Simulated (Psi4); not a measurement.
# TeOF2 (SMILES O=[Te](F)F): M06-2X/def2-SVPD (core potential)

What is the vertical ionisation energy of TeOF2 at M06-2X/def2-SVPD (core potential)? 

Program for the calculation: Psi4 1.11.

2 further runs of the same task are left out: 2 set aside as unsound or not needed.

## 1. The structure to begin with

TeOF2: 4 atoms, total charge 0, spin state singlet. As SMILES, `O=[Te](F)F`. Geometry: a GFN2-xTB relaxation, a rough one for these elements and not checked as a minimum.

Bond lengths: Te1–O2 1.729 Å, Te1–F3 1.955 Å, Te1–F4 1.955 Å. Angles: O2–Te1–F3 100.5°, O2–Te1–F4 100.6°, F3–Te1–F4 86.2°.

## 2. Energy and gradient at M06-2X/def2-SVPD (core potential)

Input file f2ote.xyz:

```xyz
4
F2OTe
Te     0.117390     0.002710     0.726410
O      1.624960    -0.029900    -0.119480
F     -0.846830     1.349040    -0.312840
F     -0.895510    -1.321850    -0.294100
```

Input file calc.py:

```python
import psi4

psi4.set_memory(1600000000)
psi4.set_num_threads(1)
psi4.core.set_output_file('f2ote.out', False)

with open('f2ote.xyz') as f:
    atoms = ''.join(f.readlines()[2:])
mol = psi4.geometry('0 1\n' + atoms + 'symmetry c1')

psi4.set_options({
    'puream': True,
    'e_convergence': 1e-09,
    'd_convergence': 1e-08,
    'scf_type': 'pk',
    'dft_radial_points': 99,
    'dft_spherical_points': 590,
})

E, wfn = psi4.gradient('m06-2x/def2-SVPD', return_wfn=True)
psi4.oeprop(wfn, 'LOWDIN_CHARGES', 'QUADRUPOLE', 'MULLIKEN_CHARGES')
print('gradient / Eh bohr^-1')
print(E.np.round(6))
print(f'energy = {wfn.energy():.10f} Eh')
for k, v in sorted(psi4.core.scalar_variables().items()):
    print(f'{k:45s} {v:18.10f}')
```

Started as:

```console
$ python calc.py
```

f2ote.out:

```text
gradient() will perform analytic gradient computation.

   => Loading Basis Set <=

    Name: DEF2-SVPD
    Role: ORBITAL
    Keyword: BASIS

    !!!  WARNING: ECP capability is in beta. Please check occupations closely.  !!!

         ---------------------------------------------------------
                                   SCF
                              RKS Reference
                        1 Threads,   1525 MiB Core
         ---------------------------------------------------------

  ==> Geometry <==

    Molecular point group: c1
    Full point group: C1

    Geometry (in Angstrom), charge = 0, multiplicity = 1:

       Center              X                  Y                   Z               Mass
    ------------   -----------------  -----------------  -----------------  -----------------
         TE           0.073131157195     0.000587276436     0.286365840577   129.906222748000
         O            1.580701157195    -0.032022723564    -0.559524159423    15.994914619570
         F           -0.891088842805     1.346917276436    -0.752884159423    18.998403162730
         F           -0.939768842805    -1.323972723564    -0.734144159423    18.998403162730

  Running in c1 symmetry.

  Rotational constants: A =      0.16965  B =      0.15439  C =      0.11594 [cm^-1]
  Rotational constants: A =   5085.91301  B =   4628.49189  C =   3475.78366 [MHz]
  Nuclear repulsion =  218.598089251091579

  Charge       = 0
  Multiplicity = 1
  Electrons    = 50
  Nalpha       = 25
  Nbeta        = 25

  ==> Algorithm <==

  SCF Algorithm Type is PK.
  DIIS enabled.
  MOM disabled.
  Fractional occupation disabled.
  Guess Type is SAD.
  Energy threshold   = 1.00e-09
  Density threshold  = 1.00e-08
  Integral threshold = 1.00e-12

  ==> Primary Basis <==

  Basis Set: DEF2-SVPD
    Blend: DEF2-SVPD
    Number of shells: 40
    Number of basis functions: 104
    Number of Cartesian functions: 113
    Spherical Harmonics?: true
    Max angular momentum: 2

  Core potential: DEF2-SVPD
    Number of shells: 4
    Number of ECP primitives: 18
    Number of ECP core electrons: 28
    Max angular momentum: 3

  ==> DFT Potential <==

   => LibXC <=

    Version 7.1.2

   => Composite Functional: M06-2X <=

    Deriv               =              1
    GGA                 =           TRUE
    Meta                =           TRUE

    Exchange Hybrid     =           TRUE
    MP2 Hybrid          =          FALSE

   => Exchange Functionals <=

    1.0000   XC_HYB_MGGA_X_M06_2X

   => Exact (HF) Exchange <=

    0.5400               HF

   => Correlation Functionals <=

    1.0000   XC_MGGA_C_M06_2X

   => LibXC Density Thresholds  <==

    XC_MGGA_C_M06_2X:  1.00E-12
    XC_HYB_MGGA_X_M06_2X:  1.00E-15

   => Molecular Quadrature <=

    Radial Scheme          =       TREUTLER
    Pruning Scheme         =           NONE
    Nuclear Scheme         =       TREUTLER

    Blocking Scheme        =         OCTREE
    BS radius alpha        =              1
    Pruning alpha          =              1
    Radial Points          =             99
    Spherical Points       =            590
    Total Points           =         227774
    Total Blocks           =           1743
    Max Points             =            256
    Max Functions          =            102
    Weights Tolerance      =       1.00E-15

  ==> Integral Setup <==

  Using in-core PK algorithm.
   Calculation information:
      Number of atoms:                   4
      Number of AO shells:              40
      Number of primitives:             71
      Number of atomic orbitals:       113
      Number of basis functions:       104

      Integral cutoff                 1.00e-12
      Number of threads:                 1

  Performing in-core PK
  Using 29817060 doubles for integral storage.
  We computed 319120 shell quartets total.
  Whereas there are 336610 unique shell quartets.

  ==> DiskJK: Disk-Based J/K Matrices <==

    J tasked:                  Yes
    K tasked:                  Yes
    wK tasked:                  No
    Memory [MiB]:              892
    Schwarz Cutoff:          1E-12

  Cached 16.7% of DFT collocation blocks in 0.236 [GiB].

  Minimum eigenvalue in the overlap matrix is 2.2676476059E-03.
  Reciprocal condition number of the overlap matrix is 3.6477186443E-04.
    Using symmetric orthogonalization.

  ==> Pre-Iterations <==

  SCF Guess: Superposition of Atomic Densities via on-the-fly atomic UHF (no occupation information).

   -------------------------
    Irrep   Nso     Nmo
   -------------------------
     A        104     104
   -------------------------
    Total     104     104
   -------------------------

  ==> Iterations <==

                        Total Energy        Delta E     RMS |[F,P]|

   @RKS iter SAD:  -539.71466697076460   -5.39715e+02   0.00000e+00
   @RKS iter   1:  -542.17204440551075   -2.45738e+00   8.71519e-03 ADIIS/DIIS
   @RKS iter   2:  -541.34570196003665    8.26342e-01   1.52695e-02 ADIIS/DIIS
   @RKS iter   3:  -542.45409398725906   -1.10839e+00   3.44062e-03 ADIIS/DIIS
   @RKS iter   4:  -542.50041177368803   -4.63178e-02   1.16484e-03 ADIIS/DIIS
   @RKS iter   5:  -542.50502123193235   -4.60946e-03   3.64958e-04 ADIIS/DIIS
   @RKS iter   6:  -542.50554840045402   -5.27169e-04   5.02934e-05 DIIS
   @RKS iter   7:  -542.50556637967168   -1.79792e-05   7.45059e-06 DIIS
   @RKS iter   8:  -542.50556726070158   -8.81030e-07   3.03766e-06 DIIS
   @RKS iter   9:  -542.50556736745352   -1.06752e-07   8.05947e-07 DIIS
   @RKS iter  10:  -542.50556737316867   -5.71515e-09   5.92863e-07 DIIS
   @RKS iter  11:  -542.50556737462603   -1.45735e-09   7.16832e-08 DIIS
   @RKS iter  12:  -542.50556737466457   -3.85398e-11   1.22850e-08 DIIS
   @RKS iter  13:  -542.50556737466650   -1.93268e-12   3.68414e-09 DIIS
  Energy and wave function converged.

  ==> Post-Iterations <==

   Electrons on quadrature grid:
      Ntotal   =   49.9999897286 ; deviation = -1.027e-05

    Orbital Energies [Eh]
    ---------------------

    Doubly Occupied:

       1A    -25.263946     2A    -25.263890     3A    -19.669408
       4A     -6.691997     5A     -4.797693     6A     -4.795163
       7A     -4.786309     8A     -1.920346     9A     -1.919384
      10A     -1.914308    11A     -1.909950    12A     -1.906859
      13A     -1.307191    14A     -1.282845    15A     -1.104156
      16A     -0.746775    17A     -0.583858    18A     -0.568280
      19A     -0.548918    20A     -0.522420    21A     -0.521908
      22A     -0.506982    23A     -0.453881    24A     -0.425895
      25A     -0.408585

    Virtual:

      26A     -0.087218    27A     -0.050934    28A     -0.008799
      29A      0.017540    30A      0.028045    31A      0.038142
      32A      0.067009    33A      0.110078    34A      0.121393
      35A      0.124051    36A      0.146151    37A      0.155289
      38A      0.183239    39A      0.194518    40A      0.201328
      41A      0.223434    42A      0.229667    43A      0.234895
      44A      0.248949    45A      0.250114    46A      0.254149
      47A      0.299555    48A      0.364737    49A      0.391220
      50A      0.411296    51A      0.447867    52A      0.461600
      53A      0.473848    54A      0.500694    55A      0.501605
      56A      0.528001    57A      0.541069    58A      0.564694
      59A      0.608861    60A      0.630153    61A      0.633534
      62A      0.684765    63A      0.727215    64A      0.734670
      65A      0.786847    66A      0.803377    67A      0.817022
      68A      0.866495    69A      0.870135    70A      0.882520
      71A      0.917578    72A      0.943129    73A      0.956771
      74A      1.286224    75A      1.301304    76A      1.417942
      77A      1.462991    78A      1.496532    79A      1.518583
      80A      1.559187    81A      1.750657    82A      1.816673
      83A      1.868071    84A      1.895783    85A      2.005960
      86A      2.871563    87A      2.873758    88A      2.903336
      89A      2.914454    90A      3.036079    91A      3.374314
      92A      3.402122    93A      3.403790    94A      3.421764
      95A      3.430810    96A      3.443483    97A      3.450065
      98A      3.471879    99A      3.475687   100A      3.512964
     101A     19.525363   102A     19.794819   103A     20.573435
     104A     52.954717

    Final Occupation by Irrep:
              A
    DOCC [    25 ]
    NA   [    25 ]
    NB   [    25 ]

  @RKS Final Energy:  -542.50556737466650

   => Energetics <=

    Nuclear Repulsion Energy =            218.5980892510915794
    One-Electron Energy =               -1282.7117002604109075
    Two-Electron Energy =                 545.7667829418290921
    DFT Exchange-Correlation Energy =     -24.1587393071762548
    Empirical Dispersion Energy =           0.0000000000000000
    VV10 Nonlocal Energy =                  0.0000000000000000
    Total Energy =                       -542.5055673746664979

Computation Completed

Properties will be evaluated at   0.000000,   0.000000,   0.000000 [a0]

Properties computed using the SCF density matrix

 Multipole Moments:

 ------------------------------------------------------------------------------------
     Multipole            Electronic (a.u.)      Nuclear  (a.u.)        Total (a.u.)
 ------------------------------------------------------------------------------------

 L = 1.  Multiply by 2.5417464519 to convert [e a0] to [Debye]
 Dipole X            :          3.7363132           -3.9248896           -0.1885764
 Dipole Y            :          0.0829320           -0.0672481            0.0156838
 Dipole Z            :         22.6522493          -20.7617935            1.8904558
 Magnitude           :                                                    1.8999027

 ------------------------------------------------------------------------------------

	total time  =         16 seconds =       0.27 minutes

         ------------------------------------------------------------
                                   SCF GRAD
         ------------------------------------------------------------

  ==> Geometry <==

    Molecular point group: c1
    Full point group: C1

    Geometry (in Angstrom), charge = 0, multiplicity = 1:

       Center              X                  Y                   Z               Mass
    ------------   -----------------  -----------------  -----------------  -----------------
         TE           0.073131157195     0.000587276436     0.286365840577   129.906222748000
         O            1.580701157195    -0.032022723564    -0.559524159423    15.994914619570
         F           -0.891088842805     1.346917276436    -0.752884159423    18.998403162730
         F           -0.939768842805    -1.323972723564    -0.734144159423    18.998403162730

  Nuclear repulsion =  218.598089251091579

  ==> Basis Set <==

  Basis Set: DEF2-SVPD
    Blend: DEF2-SVPD
    Number of shells: 40
    Number of basis functions: 104
    Number of Cartesian functions: 113
    Spherical Harmonics?: true
    Max angular momentum: 2

  Core potential: DEF2-SVPD
    Number of shells: 4
    Number of ECP primitives: 18
    Number of ECP core electrons: 28
    Max angular momentum: 3

  ==> DirectJKGrad: Integral-Direct SCF Gradients <==

    Gradient:                    1
    J tasked:                  Yes
    K tasked:                  Yes
    wK tasked:                  No
    Integrals threads:           1
    Schwarz Cutoff:          1E-12

  ==> DFT Potential <==

   => LibXC <=

    Version 7.1.2

   => Composite Functional: M06-2X <=

    Deriv               =              1
    GGA                 =           TRUE
    Meta                =           TRUE

    Exchange Hybrid     =           TRUE
    MP2 Hybrid          =          FALSE

   => Exchange Functionals <=

    1.0000   XC_HYB_MGGA_X_M06_2X

   => Exact (HF) Exchange <=

    0.5400               HF

   => Correlation Functionals <=

    1.0000   XC_MGGA_C_M06_2X

   => LibXC Density Thresholds  <==

    XC_MGGA_C_M06_2X:  1.00E-12
    XC_HYB_MGGA_X_M06_2X:  1.00E-15

   => Molecular Quadrature <=

    Radial Scheme          =       TREUTLER
    Pruning Scheme         =           NONE
    Nuclear Scheme         =       TREUTLER

    Blocking Scheme        =         OCTREE
    BS radius alpha        =              1
    Pruning alpha          =              1
    Radial Points          =             99
    Spherical Points       =            590
    Total Points           =         227774
    Total Blocks           =           1743
    Max Points             =            256
    Max Functions          =            102
    Weights Tolerance      =       1.00E-15

  -Total Gradient:
     Atom            X                  Y                   Z
    ------   -----------------  -----------------  -----------------
       1        0.065098889373    -0.001189010769     0.006570721099
       2       -0.050097477514     0.001061649461     0.020561471346
       3       -0.007557787279     0.008128888778    -0.013648142518
       4       -0.007845829150    -0.007998177389    -0.013470054247

	total time  =          5 seconds =       0.08 minutes

Properties will be evaluated at   0.000000,   0.000000,   0.000000 [a0]
OEProp: No title given, name of density matrix used for the following properties is 'SCF density'

 Multipole Moments:

 ------------------------------------------------------------------------------------
     Multipole            Electronic (a.u.)      Nuclear  (a.u.)        Total (a.u.)
 ------------------------------------------------------------------------------------

 L = 1.  Multiply by 2.5417464519 to convert [e a0] to [Debye]
 Dipole X            :          3.7363132           -3.9248896           -0.1885764
 Dipole Y            :          0.0829320           -0.0672481            0.0156838
 Dipole Z            :         22.6522493          -20.7617935            1.8904558
 Magnitude           :                                                    1.8999027

 L = 2.  Multiply by 1.3450342976 to convert [e a0^2] to [Debye ang]
 Quadrupole XX       :       -160.7416310          125.7447933          -34.9968377
 Quadrupole XY       :          0.0805721           -0.0280967            0.0524754
 Quadrupole XZ       :        -19.9666871           20.2636603            0.2969732
 Quadrupole YY       :       -146.8048167          114.6741096          -32.1307072
 Quadrupole YZ       :          0.8362082           -0.8263317            0.0098765
 Quadrupole ZZ       :        -81.6013567           51.5122087          -30.0891479
 Traceless XX        :        -31.0256962           28.4344228           -2.5912735
 Traceless YY        :        -17.0888819           17.3637390            0.2748571
 Traceless ZZ        :         48.1145781          -45.7981618            2.3164163

 ------------------------------------------------------------------------------------
  Mulliken Charges: (a.u.)
   Center  Symbol    Alpha    Beta     Spin     Total
       1    TE    10.92203 10.92203  0.00000  2.15595
       2     O     4.46813  4.46813  0.00000 -0.93627
       3     F     4.80491  4.80491  0.00000 -0.60982
       4     F     4.80493  4.80493  0.00000 -0.60986

   Total alpha = 25.00000, Total beta = 25.00000, Total charge = -0.00000

  Lowdin Charges: (a.u.)
   Center  Symbol    Alpha    Beta     Spin     Total
       1    TE    10.93965 10.93965  0.00000  2.12069
       2     O     4.43713  4.43713  0.00000 -0.87427
       3     F     4.81160  4.81160  0.00000 -0.62319
       4     F     4.81162  4.81162  0.00000 -0.62324

  Total alpha = 25.00000, Total beta = 25.00000, Total charge = -0.00000
```

On the terminal:

```text
gradient / Eh bohr^-1
[[ 0.065099 -0.001189  0.006571]
 [-0.050097  0.001062  0.020561]
 [-0.007558  0.008129 -0.013648]
 [-0.007846 -0.007998 -0.01347 ]]
energy = -542.5055673747 Eh
CURRENT ENERGY                                   -542.5055673747
CURRENT REFERENCE ENERGY                         -542.5055673747
DD SOLVATION ENERGY                                 0.0000000000
DFT FUNCTIONAL TOTAL ENERGY                      -542.5055673747
DFT TOTAL ENERGY                                 -542.5055673747
DFT VV10 ENERGY                                     0.0000000000
DFT XC ENERGY                                     -24.1587393072
GRID ELECTRONS ALPHA                               24.9999948643
GRID ELECTRONS BETA                                24.9999948643
GRID ELECTRONS TOTAL                               49.9999897286
NUCLEAR REPULSION ENERGY                          218.5980892511
ONE-ELECTRON ENERGY                             -1282.7117002604
PCM POLARIZATION ENERGY                             0.0000000000
PE ENERGY                                           0.0000000000
SCF ITERATION ENERGY                             -542.5055673747
SCF ITERATIONS                                     13.0000000000
SCF TOTAL ENERGY                                 -542.5055673747
TWO-ELECTRON ENERGY                               545.7667829418
XC GRID RADIAL POINTS                              99.0000000000
XC GRID SPHERICAL POINTS                          590.0000000000
XC GRID TOTAL POINTS                           227774.0000000000
```

It took 22 s on 1 thread of Intel Xeon 6975P-C (Granite Rapids), shared host; peak memory 0.69 GiB.

[end of part 1 of 2]
